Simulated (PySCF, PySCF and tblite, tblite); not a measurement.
**C₇H₁₁F: conformers and averaged spectra**

Aim: find the conformers of C₇H₁₁F (`C=C1CCC[C@H](F)C1`), weigh them, and average their properties.

Programs: PySCF 2.14.0 with density-fitted response routines of our own, and tblite 0.8.0. All values are computed, except where a source is named. Atoms count from 0 throughout.

## Step 1: The molecule as given

19 atoms, charge 0, multiplicity 1; geometry from: MMFF94s geometry.

Bonds of the start (Å): C0–C1 1.35, C0–H8 1.08, C0–H9 1.09, C1–C2 1.51, C1–C7 1.50, C2–C3 1.53, C2–H10 1.10, C2–H11 1.08, C3–C4 1.52, C3–H12 1.10, C3–H13 1.10, C4–C5 1.53, C4–H14 1.09, C4–H15 1.09, C5–C7 1.54, C5–F6 1.36, C5–H16 1.10, C7–H17 1.08, C7–H18 1.10.

## Step 2: GFN2-xTB relaxation, conformer 1

The job: settings as JSON, then the geometry in Å.

```
{"job": {"xc": "GFN2-xTB", "basis": "xTB", "kind": "relax"}, "charge": 0, "multiplicity": 1}
C      2.221900     1.073900     0.177600
C      1.051000     0.527900    -0.224200
C      0.927700    -0.953400    -0.506800
C     -0.232700    -1.553600     0.284200
C     -1.535700    -0.787700     0.105100
C     -1.366100     0.695300     0.417800
F     -2.516700     1.346100     0.101100
C     -0.208500     1.327200    -0.367800
H      3.121700     0.481500     0.293700
H      2.288400     2.137600     0.396800
H      0.724900    -1.080700    -1.584500
H      1.840800    -1.494200    -0.282200
H     -0.381800    -2.603200     0.000500
H      0.032500    -1.571500     1.356200
H     -2.326900    -1.200500     0.731700
H     -1.886100    -0.894000    -0.924600
H     -1.193800     0.831700     1.499100
H     -0.084700     2.357700    -0.052600
H     -0.485600     1.369200    -1.428700
```

Started as:

```console
> OMP_NUM_THREADS=1 python ens_run.py task.json out
```

One launch serves the whole session.

The program printed:

```text
step      E/eV     max force
  0    -689.08374    1.847
  1    -689.12704    1.349
  2    -689.14632    0.230
  3    -689.15152    0.229
  4    -689.15791    0.157
  5    -689.16036    0.152
  6    -689.16267    0.076
  7    -689.16370    0.084
  8    -689.16475    0.073
  9    -689.16560    0.081
 10    -689.16637    0.069
 11    -689.16709    0.089
 12    -689.16803    0.091
 13    -689.16925    0.110
 14    -689.17052    0.105
 15    -689.17147    0.056
 16    -689.17214    0.057
 17    -689.17273    0.053
 18    -689.17328    0.060
 19    -689.17368    0.037
 20    -689.17368    0.037
 21    -689.17382    0.028
 22    -689.17404    0.044
 23    -689.17410    0.038
 24    -689.17419    0.046
 25    -689.17439    0.034
 26    -689.17448    0.027
 27    -689.17463    0.024
 28    -689.17472    0.026
 29    -689.17480    0.023
 30    -689.17487    0.022
 31    -689.17494    0.018
 32    -689.17499    0.014
 33    -689.17502    0.015
 34    -689.17505    0.013
 35    -689.17508    0.014
 36    -689.17510    0.015
 37    -689.17512    0.015
 38    -689.17515    0.014
 39    -689.17519    0.016
 40    -689.17524    0.015
 41    -689.17527    0.015
 42    -689.17530    0.015
 43    -689.17533    0.014
 44    -689.17536    0.015
 45    -689.17538    0.012
 46    -689.17540    0.010
 47    -689.17542    0.009
 48    -689.17543    0.007
 49    -689.17544    0.007
 50    -689.17545    0.009
 51    -689.17546    0.009
 52    -689.17547    0.009
 53    -689.17548    0.008
 54    -689.17550    0.008
 55    -689.17551    0.010
 56    -689.17553    0.010
 57    -689.17555    0.009
 58    -689.17556    0.007
 59    -689.17557    0.007
 60    -689.17558    0.007
 61    -689.17559    0.008
 62    -689.17560    0.008
 63    -689.17561    0.008
 64    -689.17562    0.009
 65    -689.17563    0.009
 66    -689.17564    0.007
 67    -689.17564    0.006
 68    -689.17564    0.004
 69    -689.17565    0.003
```

The energy fell by 0.092 eV, and the atoms moved 0.06 Å (root mean square).

**GFN2-xTB relaxation, conformer 2**

The job: settings as JSON, then the geometry in Å.

```
{"job": {"xc": "GFN2-xTB", "basis": "xTB", "kind": "relax"}, "charge": 0, "multiplicity": 1}
C      2.418200     0.459800     0.166800
C      1.086100     0.314000     0.355500
C      0.505000    -0.980000     0.882900
C     -0.614200    -1.462800    -0.057700
C     -1.676100    -0.396000    -0.278400
C     -1.064800     0.899200    -0.814400
F     -0.592500     0.676800    -2.077200
C      0.098500     1.407600     0.065400
H      3.117800    -0.340500     0.380000
H      2.818400     1.389100    -0.213300
H      1.255100    -1.759900     0.977100
H      0.083000    -0.804600     1.884000
H     -0.186500    -1.773000    -1.001100
H     -1.080700    -2.360900     0.380900
H     -2.208800    -0.185200     0.654700
H     -2.410900    -0.770400    -0.995100
H     -1.828900     1.677000    -0.890700
H     -0.309900     1.772300     1.010900
H      0.581500     2.246800    -0.438000
```

The program printed:

```text
step      E/eV     max force
  0    -689.05659    1.839
  1    -689.09064    1.450
  2    -689.11023    0.214
  3    -689.11443    0.193
  4    -689.11936    0.125
  5    -689.12096    0.126
  6    -689.12282    0.069
  7    -689.12345    0.064
  8    -689.12405    0.052
  9    -689.12453    0.059
 10    -689.12502    0.057
 11    -689.12549    0.058
 12    -689.12606    0.072
 13    -689.12676    0.071
 14    -689.12755    0.069
 15    -689.12830    0.083
 16    -689.12899    0.078
 17    -689.12960    0.052
 18    -689.13004    0.043
 19    -689.13031    0.041
 20    -689.13049    0.044
 21    -689.13063    0.036
 22    -689.13063    0.036
 23    -689.13069    0.031
 24    -689.13079    0.021
 25    -689.13083    0.022
 26    -689.13092    0.030
 27    -689.13104    0.028
 28    -689.13110    0.025
 29    -689.13118    0.022
 30    -689.13126    0.030
 31    -689.13133    0.022
 32    -689.13138    0.017
 33    -689.13143    0.013
 34    -689.13147    0.018
 35    -689.13151    0.016
 36    -689.13154    0.018
 37    -689.13158    0.019
 38    -689.13163    0.022
 39    -689.13170    0.024
 40    -689.13177    0.020
 41    -689.13184    0.019
 42    -689.13193    0.027
 43    -689.13204    0.039
 44    -689.13215    0.034
 45    -689.13223    0.019
 46    -689.13228    0.015
 47    -689.13232    0.018
 48    -689.13237    0.017
 49    -689.13240    0.019
 50    -689.13245    0.017
 51    -689.13248    0.017
 52    -689.13251    0.014
 53    -689.13253    0.007
 54    -689.13254    0.008
 55    -689.13254    0.009
 56    -689.13255    0.010
 57    -689.13256    0.007
 58    -689.13257    0.005
 59    -689.13257    0.004
 60    -689.13258    0.007
 61    -689.13258    0.004
 62    -689.13258    0.005
 63    -689.13258    0.006
 64    -689.13259    0.009
 65    -689.13260    0.011
 66    -689.13260    0.008
 67    -689.13261    0.004
```

The energy fell by 0.076 eV, and the atoms moved 0.07 Å (root mean square).

## Step 3: DFT optimisation, start 1: PBE0-D3(BJ)/def2-SVP

The job: settings as JSON, then the geometry in Å.

```
{"job": {"kind": "geom", "xc": "PBE0", "basis": "def2-SVP", "d3": "d3bj", "grid": 1, "maxiter": 40}, "charge": 0, "multiplicity": 1}
C      2.177604     1.059339     0.217071
C      1.052513     0.518054    -0.217669
C      0.905708    -0.942488    -0.531704
C     -0.224824    -1.546370     0.306300
C     -1.526013    -0.783903     0.080049
C     -1.329077     0.685666     0.428682
F     -2.507942     1.375439     0.196641
C     -0.211125     1.306213    -0.407658
H      3.073054     0.476493     0.351779
H      2.254172     2.109027     0.445162
H      0.664023    -1.060146    -1.591958
H      1.840264    -1.469326    -0.335895
H     -0.361726    -2.596179     0.042168
H      0.046071    -1.496727     1.363474
H     -2.327272    -1.199475     0.693889
H     -1.829480    -0.858194    -0.966752
H     -1.119428     0.806853     1.499866
H     -0.071117     2.349749    -0.122894
H     -0.515211     1.275226    -1.458013
```

The program printed:

```text
step      E/eV     max force
  0    -10136.75190   0.7921
  1    -10136.80226   0.1483
  2    -10136.80340   0.0205
```

Wall time 52 s (1 thread of Intel Xeon at 2.70GHz, shared host); peak memory 0.7 GiB.

Gain 0.052 eV; displacement 0.03 Å root mean square.

## Step 4: DFT optimisation, start 2: PBE0-D3(BJ)/def2-SVP

The job: settings as JSON, then the geometry in Å.

```
{"job": {"kind": "geom", "xc": "PBE0", "basis": "def2-SVP", "d3": "d3bj", "grid": 1, "maxiter": 40}, "charge": 0, "multiplicity": 1}
C      2.376700     0.429639     0.107488
C      1.087946     0.301453     0.370456
C      0.477018    -0.954458     0.918639
C     -0.587258    -1.464387    -0.055717
C     -1.660335    -0.401704    -0.274610
C     -1.042363     0.891945    -0.794971
F     -0.546790     0.674428    -2.069669
C      0.090457     1.392852     0.102856
H      3.076077    -0.366428     0.299064
H      2.787095     1.334687    -0.307210
H      1.243542    -1.715043     1.071011
H      0.007512    -0.742250     1.884270
H     -0.114915    -1.695625    -1.012340
H     -1.044317    -2.377547     0.329765
H     -2.174168    -0.184071     0.663828
H     -2.398116    -0.757236    -0.996652
H     -1.809231     1.670442    -0.913575
H     -0.354706     1.726993     1.043911
H      0.576047     2.245561    -0.374004
```

The program printed:

```text
step      E/eV     max force
  0    -10136.73162   0.8053
  1    -10136.78081   0.2153
  2    -10136.78323   0.0923
  3    -10136.78386   0.0136
```

It took 68 s on 1 thread of Intel Xeon at 2.70GHz, shared host; peak memory 0.71 GiB.

Gain 0.052 eV; displacement 0.06 Å root mean square.

## Step 5: Shieldings, conformer 1: WP04/pcSseg-1 in chloroform

The job: settings as JSON, then the geometry in Å.

```
{"job": {"xc": "WP04", "basis": "pcSseg-1", "solvent": "chloroform", "kind": "nmr", "pop": true}, "charge": 0, "multiplicity": 1}
C      2.198317     1.074874     0.204608
C      1.057362     0.521121    -0.216073
C      0.913636    -0.946326    -0.512397
C     -0.234125    -1.555386     0.296114
C     -1.529901    -0.778819     0.091732
C     -1.342785     0.688510     0.420987
F     -2.512179     1.373312     0.164742
C     -0.213453     1.306546    -0.389301
H      3.106370     0.478298     0.331713
H      2.263802     2.143896     0.427415
H      0.692747    -1.071821    -1.588879
H      1.857772    -1.475342    -0.314569
H     -0.377981    -2.611801     0.020596
H      0.036208    -1.544199     1.366212
H     -2.344483    -1.191174     0.707538
H     -1.855866    -0.850927    -0.961156
H     -1.122060     0.802741     1.498696
H     -0.078476     2.360547    -0.105558
H     -0.524712     1.285201    -1.449882
```

The program printed:

```text
coarse grid: 15512 points
cycle   1  E = -381.6759050427  dE =  7.389e-01  |g| = 9.074e-01  |ddm| = 3.957e+00
cycle   2  E = -381.5769238189  dE =  9.898e-02  |g| = 1.202e+00  |ddm| = 1.611e+00
cycle   3  E = -381.8338020129  dE = -2.569e-01  |g| = 1.268e-01  |ddm| = 9.931e-01
cycle   4  E = -381.8364301683  dE = -2.628e-03  |g| = 4.400e-02  |ddm| = 1.138e-01
cycle   5  E = -381.8368465483  dE = -4.164e-04  |g| = 8.352e-03  |ddm| = 4.278e-02
cycle   6  E = -381.8368568738  dE = -1.033e-05  |g| = 4.674e-03  |ddm| = 1.096e-02
cycle   7  E = -381.8368620037  dE = -5.130e-06  |g| = 1.129e-03  |ddm| = 3.897e-03
final grid: 149152 points
cycle   8  E = -381.9210875972  dE = -8.391e-05  |g| = 1.003e-02  |ddm| = 4.464e-02
cycle   9  E = -381.9210664491  dE =  2.115e-05  |g| = 1.470e-02  |ddm| = 1.826e-02
cycle  10  E = -381.9211102887  dE = -4.384e-05  |g| = 1.413e-03  |ddm| = 1.086e-02
cycle  11  E = -381.9211106224  dE = -3.337e-07  |g| = 3.595e-04  |ddm| = 1.253e-03
cycle  12  E = -381.9211106416  dE = -1.920e-08  |g| = 1.604e-04  |ddm| = 3.166e-04
cycle  13  E = -381.9211106473  dE = -5.707e-09  |g| = 5.996e-05  |ddm| = 1.558e-04
cycle  14  E = -381.9211106482  dE = -8.591e-10  |g| = 9.255e-06  |ddm| = 5.541e-05
converged SCF energy = -381.9211106482

GIAO shielding tensors (ppm)
atom      isotropic    diamagn.    paramagn.     s11        s22        s33       span
  0 C       56.191     253.324    -197.133    -46.928     84.213    131.288    178.217
  1 C       17.698     263.942    -246.244   -103.305     14.837    141.562    244.866
  2 C      135.497     249.147    -113.649    129.198    131.689    145.605     16.406
  3 C      144.304     249.988    -105.684    135.053    143.026    154.831     19.778
  4 C      137.137     250.655    -113.518    126.812    136.950    147.649     20.837
  5 C       76.498     248.615    -172.117     39.367     59.118    131.009     91.642
  6 F      374.521     475.250    -100.729    351.991    367.284    404.288     52.297
  7 C      128.315     249.599    -121.284    112.719    128.273    143.952     31.232
  8 H       26.660      30.798      -4.139     23.758     25.165     31.056      7.298
  9 H       26.665      30.757      -4.092     23.766     25.187     31.040      7.273
 10 H       29.679      31.045      -1.366     26.941     27.616     34.479      7.538
 11 H       29.566      31.380      -1.814     25.676     28.481     34.541      8.865
 12 H       29.902      29.125       0.778     25.174     28.120     36.413     11.240
 13 H       30.409      32.051      -1.643     26.694     28.966     35.566      8.872
 14 H       29.593      28.973       0.620     25.603     28.177     34.999      9.396
 15 H       30.102      31.310      -1.209     27.279     28.897     34.129      6.850
 16 H       27.344      31.831      -4.488     24.950     28.122     28.958      4.008
 17 H       29.033      31.238      -2.205     25.438     28.609     33.053      7.614
 18 H       29.407      30.970      -1.563     27.355     27.856     33.009      5.655
```

Wall time 42 s (1 thread of Intel Xeon at 2.70GHz, shared host); peak memory 1.1 GiB.

This run: HOMO -8.27 eV, LUMO -1.79 eV; dipole 2.24 D.

## Step 6: Single-point energy, conformer 1: PBE0/def2-SVPD in chloroform

Changed since step 5:

```diff
@@ -1,2 +1,2 @@
-{"job": {"xc": "WP04", "basis": "pcSseg-1", "solvent": "chloroform", "kind": "nmr", "pop": true}, "charge": 0, "multiplicity": 1}
+{"job": {"xc": "PBE0", "basis": "def2-SVPD", "solvent": "chloroform", "kind": "sp"}, "charge": 0, "multiplicity": 1}
 C      2.198317     1.074874     0.204608
```

The program printed:

```text
coarse grid: 15512 points
cycle   1  E = -372.4195378223  dE =  8.436e-01  |g| = 5.026e-01  |ddm| = 8.066e+00
cycle   2  E = -372.4042864708  dE =  1.525e-02  |g| = 6.124e-01  |ddm| = 1.903e+00
cycle   3  E = -372.4748854552  dE = -7.060e-02  |g| = 6.816e-02  |ddm| = 7.515e-01
cycle   4  E = -372.4755591782  dE = -6.737e-04  |g| = 3.231e-02  |ddm| = 1.299e-01
cycle   5  E = -372.4757874469  dE = -2.283e-04  |g| = 6.683e-03  |ddm| = 7.057e-02
cycle   6  E = -372.4757955075  dE = -8.061e-06  |g| = 3.376e-03  |ddm| = 2.449e-02
cycle   7  E = -372.4757983271  dE = -2.820e-06  |g| = 3.874e-04  |ddm| = 5.907e-03
final grid: 149152 points
cycle   8  E = -372.5322857548  dE = -5.639e-05  |g| = 8.632e-03  |ddm| = 2.195e-01
cycle   9  E = -372.5322747748  dE =  1.098e-05  |g| = 1.144e-02  |ddm| = 3.723e-02
cycle  10  E = -372.5323038659  dE = -2.909e-05  |g| = 1.424e-03  |ddm| = 1.842e-02
cycle  11  E = -372.5323042721  dE = -4.062e-07  |g| = 3.063e-04  |ddm| = 2.967e-03
cycle  12  E = -372.5323042916  dE = -1.943e-08  |g| = 1.293e-04  |ddm| = 9.009e-04
cycle  13  E = -372.5323042953  dE = -3.711e-09  |g| = 3.759e-05  |ddm| = 2.890e-04
cycle  14  E = -372.5323042956  dE = -3.110e-10  |g| = 4.785e-06  |ddm| = 1.362e-04
converged SCF energy = -372.5323042956
```

Run time: 35 s. Hardware: 1 thread of Intel Xeon at 2.70GHz, shared host; peak memory 1 GiB.

Key values: HOMO -7.20 eV, LUMO 0.15 eV; dipole 2.22 D.

## Step 7: Shieldings, conformer 2: WP04/pcSseg-1 in chloroform

The job: settings as JSON, then the geometry in Å.

```
{"job": {"xc": "WP04", "basis": "pcSseg-1", "solvent": "chloroform", "kind": "nmr", "pop": false}, "charge": 0, "multiplicity": 1}
C      2.406186     0.465184     0.152022
C      1.096677     0.302890     0.359367
C      0.496405    -0.977107     0.873032
C     -0.620012    -1.470786    -0.049844
C     -1.670624    -0.389102    -0.271153
C     -1.044132     0.884316    -0.810106
F     -0.538244     0.624159    -2.072765
C      0.090672     1.384748     0.073368
H      3.119059    -0.336282     0.365582
H      2.808575     1.403887    -0.238972
H      1.274863    -1.745111     0.993814
H      0.068859    -0.791820     1.877120
H     -0.186657    -1.747227    -1.024279
H     -1.086892    -2.377757     0.364838
H     -2.181262    -0.149636     0.677794
H     -2.445958    -0.730262    -0.974844
H     -1.808238     1.673107    -0.924522
H     -0.356822     1.731092     1.023042
H      0.567740     2.254959    -0.400953
```

The program printed:

```text
coarse grid: 15512 points
cycle   1  E = -381.6699159652  dE =  7.373e-01  |g| = 9.245e-01  |ddm| = 3.954e+00
cycle   2  E = -381.5446090218  dE =  1.253e-01  |g| = 1.270e+00  |ddm| = 1.629e+00
cycle   3  E = -381.8343411464  dE = -2.897e-01  |g| = 1.371e-01  |ddm| = 1.029e+00
cycle   4  E = -381.8374350643  dE = -3.094e-03  |g| = 4.738e-02  |ddm| = 1.186e-01
cycle   5  E = -381.8379138771  dE = -4.788e-04  |g| = 9.444e-03  |ddm| = 4.178e-02
cycle   6  E = -381.8379259347  dE = -1.206e-05  |g| = 6.011e-03  |ddm| = 1.083e-02
cycle   7  E = -381.8379349240  dE = -8.989e-06  |g| = 9.426e-04  |ddm| = 5.118e-03
final grid: 149152 points
cycle   8  E = -381.9204725253  dE = -7.225e-05  |g| = 1.202e-02  |ddm| = 4.321e-02
cycle   9  E = -381.9204281251  dE =  4.440e-05  |g| = 1.910e-02  |ddm| = 2.357e-02
cycle  10  E = -381.9205039463  dE = -7.582e-05  |g| = 2.431e-03  |ddm| = 1.478e-02
cycle  11  E = -381.9205053343  dE = -1.388e-06  |g| = 5.134e-04  |ddm| = 1.969e-03
cycle  12  E = -381.9205053885  dE = -5.424e-08  |g| = 2.331e-04  |ddm| = 4.954e-04
cycle  13  E = -381.9205053992  dE = -1.064e-08  |g| = 3.558e-05  |ddm| = 1.922e-04
cycle  14  E = -381.9205053994  dE = -2.328e-10  |g| = 8.983e-06  |ddm| = 3.761e-05
converged SCF energy = -381.9205053994

GIAO shielding tensors (ppm)
atom      isotropic    diamagn.    paramagn.     s11        s22        s33       span
  0 C       56.334     253.060    -196.726    -47.417     85.565    130.854    178.270
  1 C       17.841     262.524    -244.683   -104.674     10.063    148.135    252.809
  2 C      134.765     248.857    -114.092    127.751    131.674    144.870     17.119
  3 C      145.854     248.797    -102.943    136.050    143.395    158.117     22.067
  4 C      138.675     251.024    -112.350    129.702    140.596    145.726     16.024
  5 C       78.066     245.667    -167.601     42.130     62.390    129.679     87.549
  6 F      385.081     480.940     -95.859    340.281    391.859    423.104     82.823
  7 C      130.054     250.256    -120.203    122.892    128.139    139.130     16.237
  8 H       26.639      30.717      -4.077     23.659     25.285     30.974      7.315
  9 H       26.691      30.752      -4.061     23.720     25.317     31.036      7.316
 10 H       29.402      31.233      -1.831     25.525     28.374     34.309      8.784
 11 H       29.549      30.838      -1.290     26.568     27.752     34.326      7.758
 12 H       29.908      31.790      -1.882     26.749     28.666     34.309      7.560
 13 H       30.083      29.111       0.971     25.319     28.332     36.597     11.278
 14 H       30.174      31.193      -1.019     27.149     28.098     35.274      8.125
 15 H       29.666      28.865       0.801     25.800     27.789     35.409      9.609
 16 H       26.885      28.929      -2.043     24.357     25.995     30.303      5.946
 17 H       29.456      30.982      -1.526     26.961     27.224     34.184      7.223
 18 H       29.093      31.174      -2.081     25.684     28.331     33.264      7.580
```

Run time: 40 s. Hardware: 1 thread of Intel Xeon at 2.70GHz, shared host; peak memory 1.2 GiB.

This run: HOMO -8.16 eV, LUMO -1.68 eV; dipole 2.50 D.

## Step 8: Single-point energy, conformer 2: PBE0/def2-SVPD in chloroform

Changed since step 7:

```diff
@@ -1,2 +1,2 @@
-{"job": {"xc": "WP04", "basis": "pcSseg-1", "solvent": "chloroform", "kind": "nmr", "pop": false}, "charge": 0, "multiplicity": 1}
+{"job": {"xc": "PBE0", "basis": "def2-SVPD", "solvent": "chloroform", "kind": "sp"}, "charge": 0, "multiplicity": 1}
 C      2.406186     0.465184     0.152022
```

The program printed:

```text
coarse grid: 15512 points
cycle   1  E = -372.4159545851  dE =  8.375e-01  |g| = 5.167e-01  |ddm| = 8.137e+00
cycle   2  E = -372.3944410030  dE =  2.151e-02  |g| = 6.502e-01  |ddm| = 1.891e+00
cycle   3  E = -372.4749819148  dE = -8.054e-02  |g| = 7.089e-02  |ddm| = 7.948e-01
cycle   4  E = -372.4757470439  dE = -7.651e-04  |g| = 3.040e-02  |ddm| = 1.376e-01
cycle   5  E = -372.4759442498  dE = -1.972e-04  |g| = 5.209e-03  |ddm| = 6.520e-02
cycle   6  E = -372.4759492907  dE = -5.041e-06  |g| = 2.173e-03  |ddm| = 2.264e-02
final grid: 149152 points
cycle   7  E = -372.5315639638  dE = -4.608e-05  |g| = 1.070e-02  |ddm| = 2.726e-01
cycle   8  E = -372.5315329566  dE =  3.101e-05  |g| = 1.581e-02  |ddm| = 5.394e-02
cycle   9  E = -372.5315920785  dE = -5.912e-05  |g| = 1.759e-03  |ddm| = 3.027e-02
cycle  10  E = -372.5315928324  dE = -7.539e-07  |g| = 2.729e-04  |ddm| = 3.562e-03
cycle  11  E = -372.5315928486  dE = -1.616e-08  |g| = 1.133e-04  |ddm| = 9.564e-04
cycle  12  E = -372.5315928510  dE = -2.385e-09  |g| = 3.699e-05  |ddm| = 2.566e-04
cycle  13  E = -372.5315928512  dE = -2.558e-10  |g| = 5.236e-06  |ddm| = 1.126e-04
converged SCF energy = -372.5315928512
```

Wall time 34 s (1 thread of Intel Xeon at 2.70GHz, shared host); peak memory 1 GiB.

In short: HOMO -7.11 eV, LUMO 0.21 eV; dipole 2.55 D.

(Continued in part 2 of 3.)
